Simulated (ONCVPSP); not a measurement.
**Pseudopotential generation for hydrogen: ONCV, PBEsol**

Do these settings give a usable potential? It is generated, then checked for transferability, scattering, ghosts and hardness.

The numbers are computed with ONCVPSP 4.0.1 (PBEsol, scalar-relativistic, spin-unpolarised reference atom).

### Step 1. The atom and the settings

The settings as typed:

```
element                 : hydrogen (H, Z = 1)
type                    : optimised norm-conserving Vanderbilt (ONCV)
frozen core             : none
valence charge          : 1
reference configuration : 1s1
partial waves           : 1s: rc 1.25 bohr, ncon 4, nbas 8, qcut 4.8 1/bohr, 2 projectors, debl 2 Ha; p scattering state at 0.29 Ha: rc 0.95 bohr, ncon 4, nbas 7, qcut 7.9 1/bohr, 2 projectors, debl 0.5 Ha
local potential         : polynomial inside 0.65 bohr (lpopt 5, dvloc0 3 Ha)
core correction         : not asked for
```

The outer shells as boxes (Hund's rule for the drawing; the calculation is spin-unpolarised):

```
1s [↑ ]
```

The nodes and maxima of the atom's own shells, from an earlier all-electron run, set the scale for the radii.

All-electron outer shells of the reference configuration (PBEsol, scalar-relativistic, ld1.x):

```tsv
shell	level (eV)	outermost node (bohr)	outermost maximum (bohr)
1s	-6.33	–	1.05
```

### Step 2. Generation

Input file H.dat:

```
# ATOM AND REFERENCE CONFIGURATION
# atsym  z   nc   nv     iexc    psfile
  H 1.00    0    1  -116133      upf
#
#   n    l    f
    1    0    1.00
#
# PSEUDOPOTENTIAL AND OPTIMIZATION
# lmax
    1
#
#   l,   rc,      ep,       ncon, nbas, qcut
    0    1.25    0.00    4    8    4.80
    1    0.95    0.29    4    7    7.90
#
# LOCAL POTENTIAL
# lloc, lpopt,  rc(5),   dvloc0
    4    5    0.65    3.00
#
# VANDERBILT-KLEINMAN-BYLANDER PROJECTORs
# l, nproj, debl
    0    2    2.00
    1    2    0.50
#
# MODEL CORE CHARGE
# icmod, fcfact, rcfact
    0    0.00    0.00
#
# LOG DERIVATIVE ANALYSIS
# epsh1, epsh2, depsh
   -2.00    5.00    0.02
#
# OUTPUT GRID
# rlmax, drl
    6.00    0.01
#
# TEST CONFIGURATIONS
# ncnf
    1
# nvcnf
#   n    l    f
    1
    1    0    0.50
#
```

The run is started by

```sh
$ oncvpsp.x < H.dat > H.out
```

The output, H.out (without the consistency checks and plot data):

```text
ONCVPSP  (Optimized Norm-Conservinng Vanderbilt PSeudopotential)
scalar-relativistic version 4.0.1

#   n    l    f        energy (Ha)
    1    0    1.00    -2.3269623E-01

Reference configufation results
  iterations    20
  all-electron total energy (Ha)   -4.49898245D-01

Begin loop to  construct optimized pseudo wave functions
and semi-local pseudopoentials for all angular momenta

   Wellstate for l =  0  n =  3
     eigenvalue =   1.7673
     asymptotic potential =   2.2673
     half-point radius =  3.6095

Calculating optimized projector #   1

 for l=   0

    Fraction of norm inside rc  0.409247
    Optimizing pswf for qcut=   4.79 a_B^-1,  ecut=  11.46 Ha
    Residual kinetic energy error=  1.14D-03 Ha

    Energy error per electron        Cutoff
         Ha          eV             Ha
         0.01000     0.27211        6.29
         0.00100     0.02721       11.87
         0.00010     0.00272       83.39
         0.00001     0.00027      111.44

Calculating optimized projector #   2

 for l=   0

    Fraction of norm inside rc  0.100879
    Optimizing pswf for qcut=   4.79 a_B^-1,  ecut=  11.46 Ha
    Residual kinetic energy error=  2.74D-03 Ha

    Energy error per electron        Cutoff
         Ha          eV             Ha
         0.01000     0.27211        8.11
         0.00100     0.02721       13.81
         0.00010     0.00272       31.92
         0.00001     0.00027       69.93

   Wellstate for l =  1  n =  2
     eigenvalue =   0.2900
     asymptotic potential =   0.7900
     half-point radius =  4.5138

   Wellstate for l =  1  n =  3
     eigenvalue =   0.7900
     asymptotic potential =   1.2900
     half-point radius =  5.1917

Calculating optimized projector #   1

 for l=   1

    Fraction of norm inside rc  0.013410
    Optimizing pswf for qcut=   7.89 a_B^-1,  ecut=  31.13 Ha
    Residual kinetic energy error=  9.49D-07 Ha

    Energy error per electron        Cutoff
         Ha          eV             Ha
         0.01000     0.27211        1.53
         0.00100     0.02721        3.82
         0.00010     0.00272        9.83
         0.00001     0.00027       19.56

Calculating optimized projector #   2

 for l=   1

    Fraction of norm inside rc  0.021921
    Optimizing pswf for qcut=   7.89 a_B^-1,  ecut=  31.13 Ha
    Residual kinetic energy error=  1.74D-06 Ha

    Energy error per electron        Cutoff
         Ha          eV             Ha
         0.01000     0.27211        2.44
         0.00100     0.02721        5.46
         0.00010     0.00272       12.75
         0.00001     0.00027       23.09

Construct Vanderbilt / Kleinmman-Bylander projectors

B matrix Hermiticity error, ll=   0
   1   2   -3.4045E-05

  Orthonormal projector coefficients -2.4696E+00 -1.5031E+00

B matrix Hermiticity error, ll=   1
   1   2    6.0584E-07

  Orthonormal projector coefficients -3.4502E+01 -1.2799E+00

Pseudoatom total energy   -0.449049

Diagnostic tests using Vanderbilt-Kleinman-Bylander pseudopotentials
  1 or more projectors used as specified by nproj input data

   l    rcore       rmatch      e in        delta e   norm test  slope test

   0   1.2512710   1.2892623  -0.2326962  -0.0000016   1.0000100   1.0000212
   0   1.2512710   1.2892623   1.7673038   0.0000011   1.0000639   1.0000639

   1   0.9502639   0.9791160   0.2900000  -0.0000029   1.0000312   1.0000312
   1   0.9502639   0.9791160   0.7900000   0.0000015   1.0000354   1.0000354

 Testing for bound ghosts
   n   l    E NL Schr. Eq   E Basis Diag.   E Cutoff

   1   0       -0.232698       -0.198220    166.60

 Testing for highly-localized positive-energy ghosts
       l    <radius>/rc     E Basis Diag.   E Cutoff

Test configuration 0

   n   l     f        eae           eps        diff
   1   0  1.0000   -0.23269623   -0.23269780   -1.57D-06

    Total energies and differences
      AE_ref= -4.49898245D-01  AE_tst= -4.49898245D-01  dif=  0.00D+00
      PS_ref= -4.49048556D-01  PS_tst= -4.49048556D-01  dif=  1.11D-16
      PSP excitation error= -1.11D-16

Test configuration 1

   n   l     f        eae           eps        diff
   1   0  0.5000   -0.45654404   -0.45584429    7.00D-04

    Total energies and differences
      AE_ref= -4.49898245D-01  AE_tst= -2.78739186D-01  dif=  1.71D-01
      PS_ref= -4.49048556D-01  PS_tst= -2.78025987D-01  dif=  1.71D-01
      PSP excitation error=  1.36D-04
```

Wall time 1.5 s (1 thread of AMD EPYC 9R45, shared host).

All-electron and pseudo partial waves u(r) = r·R(r), from the program's wave files:

| r (bohr) | 1s AE | 1s PS |
| --- | --- | --- |
| 0.062 | 0.1096 | 0.0829 |
| 0.125 | 0.2073 | 0.1663 |
| 0.188 | 0.2926 | 0.2474 |
| 0.250 | 0.3657 | 0.3234 |
| 0.312 | 0.4288 | 0.3938 |
| 0.375 | 0.4839 | 0.4582 |
| 0.438 | 0.5307 | 0.5151 |
| 0.500 | 0.5696 | 0.5637 |
| 0.562 | 0.6021 | 0.6055 |
| 0.625 | 0.6293 | 0.6410 |
| 0.688 | 0.6511 | 0.6690 |
| 0.750 | 0.6680 | 0.6889 |
| 0.812 | 0.6809 | 0.7011 |
| 0.875 | 0.6902 | 0.7067 |
| 0.938 | 0.6962 | 0.7073 |
| 1.000 | 0.6993 | 0.7052 |
| 1.062 | 0.6998 | 0.7022 |
| 1.125 | 0.6981 | 0.6986 |
| 1.188 | 0.6943 | 0.6944 |
| 1.250 | 0.6889 | 0.6889 |
| 1.312 | 0.6821 | 0.6820 |
| 1.375 | 0.6737 | 0.6737 |
| 1.438 | 0.6642 | 0.6642 |
| 1.500 | 0.6539 | 0.6539 |
| 1.562 | 0.6428 | 0.6427 |
| 1.625 | 0.6307 | 0.6307 |

### Step 3. Transferability, from the output's test configurations

The tests as a table, with energies relative to 1s1.

```csv
valence configuration,charge,ΔE all-electron (eV),error AE − PS (meV)
1s0.5,+0.5,4.657,+3.7
```

### Step 4. Logarithmic derivatives

Taken from the files of the generation run. The phase is arctan(r·R′/R) of the radial function R, unwrapped, with energies in Ha. A pole is an energy at which the radial function vanishes at the test radius. The pseudo phase is shifted by a multiple of π to meet the all-electron one at the reference energy. Levels narrower than the energy grid can be missing from the poles. The last column is the largest difference on the grid between −0.5 and +0.5 Ha.

```tsv
channel	radius (bohr)	reference (Ha)	poles AE	poles PS	window around the reference with phases within 0.05 rad (Ha)	largest difference near zero (rad)
s	1.27	-0.23	1.32	1.32	the whole range	0.000
p	0.96	0.29	none	none	the whole range	0.000
```

Phases (rad) along the scan:

| E (Ha) | s AE | s PS | p AE | p PS |
| --- | --- | --- | --- | --- |
| -1.98 | 0.795 | 0.795 | 0.934 | 0.934 |
| -1.62 | 0.619 | 0.619 | 0.887 | 0.887 |
| -1.26 | 0.344 | 0.344 | 0.832 | 0.832 |
| -0.90 | -0.067 | -0.067 | 0.766 | 0.766 |
| -0.54 | -0.541 | -0.541 | 0.687 | 0.687 |
| -0.18 | -0.921 | -0.921 | 0.593 | 0.593 |
| 0.18 | -1.173 | -1.173 | 0.479 | 0.479 |
| 0.54 | -1.341 | -1.341 | 0.344 | 0.344 |
| 0.90 | -1.461 | -1.461 | 0.185 | 0.185 |
| 1.26 | -1.556 | -1.556 | 0.007 | 0.007 |
| 1.62 | -1.638 | -1.638 | -0.182 | -0.182 |
| 1.98 | -1.718 | -1.718 | -0.370 | -0.370 |
| 2.34 | -1.802 | -1.802 | -0.544 | -0.544 |
| 2.70 | -1.902 | -1.902 | -0.699 | -0.699 |
| 3.06 | -2.033 | -2.033 | -0.830 | -0.830 |
| 3.42 | -2.225 | -2.224 | -0.940 | -0.940 |
| 3.78 | -2.529 | -2.527 | -1.032 | -1.032 |
| 4.14 | -2.990 | -2.985 | -1.109 | -1.109 |
| 4.50 | -3.502 | -3.495 | -1.174 | -1.174 |
| 4.86 | -3.878 | -3.872 | -1.229 | -1.229 |

### Step 5. Convergence and ghost test

From the same output: the cutoffs (Ha) at which the residual kinetic energy of the hardest occupied pseudo-wave falls to 1 and 0.1 mHa per electron are 12 Ha and 83 Ha.

The program's own ghost test: no bound ghost flagged; no localised positive-energy state flagged.

Cutoff (Ha) at which the first wave of each channel reaches a given error (Ha per electron):

| error | s | p |
| --- | --- | --- |
| 1.0e-02 | 6.3 | 1.5 |
| 3.2e-03 | 9.0 | 2.4 |
| 1.0e-03 | 11.9 | 3.8 |
| 3.2e-04 | 27.0 | 6.4 |
| 1.0e-04 | 83.4 | 9.8 |
| 3.2e-05 | 101.6 | 14.4 |
| 1.0e-05 | 111.4 | 19.6 |

### Step 6. Results

| quantity | value |
| --- | --- |
| cutoffs for 1 and 0.1 mHa per electron, occupied waves | 12 Ha and 83 Ha |
| bound ghosts | none found |
| GHOST(+) flags | none at low energy |
| largest test error (AE − PS) | +3.7 meV, for 1s0.5 |
| largest phase difference near zero energy, channels read | 0.000 rad |

What this shows: By total energies transferability is very good: the largest error is 3.7 meV on 4.7 eV, for 1s0.5. It counts as soft on the atom at that tolerance, with 12 Ha needed at the looser tolerance. The tighter tolerance needs 83 Ha, and converged work needs a cutoff nearer that. The program's ghost test flags no bound state. Near zero energy the phases of the channels with partial waves agree within 0.001 rad. All of this concerns the isolated atom, not yet a solid.
